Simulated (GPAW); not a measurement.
Crystal: PtSe.

```
CELL_PARAMETERS angstrom
0.00000 2.79841 2.79841
2.79841 0.00000 2.79841
2.79841 2.79841 0.00000
ATOMIC_POSITIONS crystal
Pt 0.50000 0.50000 0.50000
Se 0.00000 0.00000 0.00000
```

The cell comes from a database or a generator and needn't be the stable form of this composition.

- Program: GPAW 26.7.0
- Task: relaxation of cell and atoms
- Functional: BLYP
- Dispersion: D3(BJ)+ATM
- Potentials or basis: PAW data sets generated in the run's folder for this functional
- Cutoff: 600 eV
- Basis: pw
- k mesh: 8 × 8 × 8
- Occupations: fermi-dirac, width 0.05 eV
- Spin: no spin polarisation

At the start: pressure -15.3 GPa; volume 21.91 Å³/atom.

Q: How do energy, volume and symmetry change on relaxing?

A: Over 5 steps the energy falls by 208.2 meV/atom and the volume is 18.32 Å³/atom (-16.4 %); space group Fm-3m (No. 225, to 0.05 Å).

The path:
| step | energy change (eV) | largest force (eV/Å) | pressure (GPa) | volume (Å³) |
| --- | --- | --- | --- | --- |
| 1 | 0.0000 | 0.0000 | -15.34 | 43.83 |
| 2 | -0.1710 | 0.0000 | -12.92 | 41.90 |
| 3 | -0.3745 | 0.0000 | 7.68 | 34.81 |
| 4 | -0.4145 | 0.0000 | -1.45 | 37.01 |
| 5 | -0.4163 | 0.0000 | -0.11 | 36.63 |

Final structure:
```
Pt Se
1.0
     0.00000    2.63598    2.63598
     2.63598    0.00000    2.63598
     2.63598    2.63598    0.00000
Pt Se
1 1
Direct
  0.50000 0.50000 0.50000
  0.00000 0.00000 0.00000
```

Caveat: the real-space grid changes only in steps as the cell moves; the volume moved by over 15 % at a fixed basis, so the end points are rough; pairwise dispersion overbinds metals, which lowers pressure and volume.

A run of the GPAW calculation behind this (2 atoms in its input) took 97 s of wall time on one thread of Arm Neoverse V1. The host was shared with other jobs, which can slow a run.
